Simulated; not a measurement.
# doublet CH6BClOSi+ at SC-NEVPT2(3,4)/def2-mTZVP (accuracy low, 1 point charge)

Aim: the energy of doublet CH6BClOSi+. 

The calculation is run with an electronic-structure code.

## 1. The system as given

The species is CH6BClOSi+ (11 atoms), typed as a doublet with charge +1. SMILES of the parent species: `CB(Cl)O[SiH3]`. Geometry: relaxed at PBE0-D4/def2-TZVP. That shape belongs to the parent species and isn't relaxed for this state.

Bond lengths: C1–B2 1.557 Å, B2–Cl3 1.791 Å, B2–O4 1.343 Å, O4–Si5 1.665 Å, C1–H6 1.094 Å, C1–H7 1.091 Å, C1–H8 1.094 Å, Si5–H9 1.481 Å, Si5–H10 1.482 Å, Si5–H11 1.482 Å. Some angles: C1–B2–Cl3 119.0°, C1–B2–O4 122.9°, Cl3–B2–O4 118.0°, B2–O4–Si5 132.3°, B2–C1–H6 110.3°, B2–C1–H7 112.1°, B2–C1–H8 110.4°, O4–Si5–H9 105.6°, O4–Si5–H10 110.1°, O4–Si5–H11 110.1°.

## 2. A single-point energy at SC-NEVPT2(3,4)/def2-mTZVP (accuracy low, 1 point charge)

Contents of molecule.yaml:

```yaml
crystal:
  periodic: [false, false, false]
  atoms:
    - {symbol: C, position_ang: [-0.740100, -0.988100, 1.672800]}
    - {symbol: B, position_ang: [0.029100, -0.554500, 0.390200]}
    - {symbol: Cl, position_ang: [1.265000, -1.654000, -0.295400]}
    - {symbol: O, position_ang: [-0.190400, 0.615400, -0.232500]}
    - {symbol: Si, position_ang: [0.484200, 1.305500, -1.588900]}
    - {symbol: H, position_ang: [-0.039200, -1.171600, 2.492800]}
    - {symbol: H, position_ang: [-1.466400, -0.238800, 1.989700]}
    - {symbol: H, position_ang: [-1.258700, -1.936600, 1.504400]}
    - {symbol: H, position_ang: [-0.192800, 2.612200, -1.750900]}
    - {symbol: H, position_ang: [1.939200, 1.503700, -1.388700]}
    - {symbol: H, position_ang: [0.235400, 0.449600, -2.772900]}
basis:
  gaussian:
    orbitals: def2-mTZVP
    point_charges: [{charge: -1, position_ang: [-4.8878, 0.0537, 2.6392]}]
total_charge: 1
magnetization: {spin_polarized: false, initial_magnetization: 1}
correlation:
  method: sc_nevpt2
  active_space: {window: {electrons: 3, orbitals: 4}, shells: [{species: Si, l: p, shell: 3}, {species: O, l: p, shell: 2}, {species: C, l: p, shell: 2}, {species: H, l: s, shell: 1}], fixed_orbitals: true}
  electrons: outside_noble_gas
accuracy: low
scf: {lower_state_search: standard}
```

Command:

```bash
$ dft run molecule.yaml --threads 1 --pin off --max-ram 2610MiB --events-out events.jsonl --progress --plain --runs-dir runs
```

The program printed:

```text
Warning: RAYON_NUM_THREADS=1 ignored (pool sized by the plan → 1); use --threads N
Functional definition: HF
  name "HF"
  exchange = exact_x
  correlation = 0
1147 factors; integrals over basis functions are off by at most 1.1e-3 eV
mean field evaluation 1: about -24188.6291 eV, gradient 5.7e1 eV
mean field evaluation 2: about -24188.7224 eV, gradient 5.7e1 eV
mean field evaluation 4: about -24196.5061 eV, gradient 9.9e0 eV
mean field evaluation 8: about -24197.1403 eV, gradient 1.9e0 eV
mean field evaluation 16: about -24197.2124 eV, gradient 2.3e-2 eV
mean field evaluation 32: about -24197.2105 eV, gradient 2.3e-1 eV
mean field evaluation 64: about -24197.1440 eV, gradient 7.9e-4 eV
mean field evaluation 96: about -24197.1309 eV, gradient 1.1e0 eV
mean field evaluation 128: about -24196.9087 eV, gradient 6.2e0 eV
mean field -24197.44012372 eV, -889.2395229328 hartree, gradient 3.3e-6 eV, S^2 0.750000; 16 other end points of the search recorded, 0 dependent functions left out
reference -24197.44012372 eV, -889.2395229328 hartree; 28, 27 occupied and 96, 97 virtual orbitals, 1147 factors
state -24197.52283159 eV, -889.2425623908 hartree
state -24197.52283159 eV, -889.2425623908 hartree; corrected -24214.21983216 eV, -889.8561658441 hartree
Total energy: -24214.21983216 eV, -889.8561658441 hartree
```

Wall time 11 s (1 thread of AMD EPYC 9R45 (Zen 5), shared host); peak memory 0.32 GiB.

## 3. Results

At SC-NEVPT2(3,4)/def2-mTZVP (accuracy low, 1 point charge):

```
    quantity          value
total energy  -889.85617 Eh
```

**Reading.** The accuracy setting is loose, so the last digits carry no meaning.
